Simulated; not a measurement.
**RPA@PBE/STO-3G run of HSe (SMILES [SeH])**

What is the electronic atomisation energy of HSe at RPA@PBE/STO-3G? 

The results are computed with an electronic-structure code.

27 further runs of the same task are left out: 2 that didn't finish, 25 set aside as unsound or not needed.

## Step 1: The system as given

HSe: 2 atoms, total charge 0, spin state doublet. As SMILES, `[SeH]`. Geometry: relaxed at PBE0-D4/def2-TZVP.

Bond lengths: Se1–H2 1.471 Å.

## Step 2: The energy at RPA@PBE/STO-3G

File run.yaml:

```yaml
crystal:
  periodic: [false, false, false]
  atoms:
    - {symbol: Se, position_ang: [-0.624700, 0.225700, -0.315900]}
    - {symbol: H, position_ang: [0.624700, -0.225700, 0.315900]}
basis:
  gaussian:
    orbitals: STO-3G
magnetization:
  spin_polarized: true
  initial_magnetization: 1
hamiltonian:
  xc: pbe
correlation:
  method: rpa
  frozen_orbitals: {H: 0, Se: 9}
accuracy: high
```

The run is started by

```sh
$ dft run run.yaml --threads 1 --pin off --max-ram 2610MiB --events-out events.jsonl --progress --plain --runs-dir runs
```

Standard output:

```text
Warning: RAYON_NUM_THREADS=1 ignored (pool sized by the plan → 1); use --threads N
Functional definition: PBE
  name "PBE"
  parameter kappa = 0.804
  parameter beta = 0.06672455060314922
  exchange = pbe_x(kappa = kappa, mu = beta*pi^2/3)
  correlation = pbe_c(beta = beta)
209 factors; integrals over basis functions are off by at most 1.5e-8 eV
mean field evaluation 1: about -64626.5968 eV, gradient 2.6e0 eV
mean field evaluation 2: about -64626.5852 eV, gradient 2.6e0 eV
mean field evaluation 4: about -64626.6626 eV, gradient 9.3e-2 eV
mean field evaluation 8: about -64626.6628 eV, gradient 5.4e-5 eV
mean field evaluation 16: about -64626.6628 eV, gradient 3.7e-2 eV
mean field -64626.66284153 eV, -2374.9860539009 hartree, gradient 2.4e-9 eV, S^2 0.750665; 2 other end points of the search recorded, 0 dependent functions left out
9 core orbitals not correlated: weight in the atoms' cores, before any rotation towards them, 1.000 or more for the frozen orbitals, at most 0.000 for the correlated occupied ones
reference -64602.41047686 eV, -2374.0947959379 hartree; 9, 8 occupied and 1, 2 virtual orbitals, 209 factors
Total energy: -64603.84715230 eV, -2374.1475927867 hartree
```

Wall time 1.5 s (1 thread of Arm Neoverse V1, shared host); peak memory 0.099 GiB.

## Step 3: The H atom

File in.yaml:

```yaml
crystal:
  periodic: [false, false, false]
  atoms:
    - {symbol: H, position_ang: [0.000000, 0.000000, 0.000000]}
basis:
  gaussian: {orbitals: STO-3G}
magnetization: {spin_polarized: true, initial_magnetization: 1}
hamiltonian: {xc: pbe}
correlation: {method: rpa, frozen_orbitals: {H: 0}}
accuracy: high
```

Run the same way, it converges to -0.46658 Eh (log not shown).

## Step 4: The Se atom

File run.yaml:

```yaml
crystal:
  periodic: [false, false, false]
  atoms:
    - {symbol: Se, position_ang: [0.000000, 0.000000, 0.000000]}
basis:
  gaussian: {orbitals: STO-3G}
magnetization: {spin_polarized: true, initial_magnetization: 2}
hamiltonian: {xc: pbe}
correlation: {method: rpa, frozen_orbitals: {Se: 9}}
accuracy: high
```

Run the same way, it converges to -2373.55581 Eh (log not shown).

## Step 5: Summary of results

At RPA@PBE/STO-3G, 9 core orbitals frozen:

| quantity | value |
| --- | --- |
| molecule: total energy | -2374.14759 Eh |
| molecule: RPA correlation energy (valence) | -52.8 mEh |
| molecule: ⟨S²⟩ of the reference determinant | 0.751 |
| H atom: total energy | -0.46658 Eh |
| H atom: RPA correlation energy | 0.0 mEh |
| H atom: ⟨S²⟩ of the reference determinant | 0.750 |
| Se atom: total energy | -2373.55581 Eh |
| Se atom: RPA correlation energy (valence) | -30.6 mEh |
| Se atom: ⟨S²⟩ of the reference determinant | 2.000 |
| electronic atomisation energy | 3.407 eV |

What this shows: Taking the molecule apart into free atoms costs 3.41 eV (79 kcal/mol), before zero-point energy and without spin-orbit coupling. In a minimal basis such a difference can be off by several eV, whatever the method.
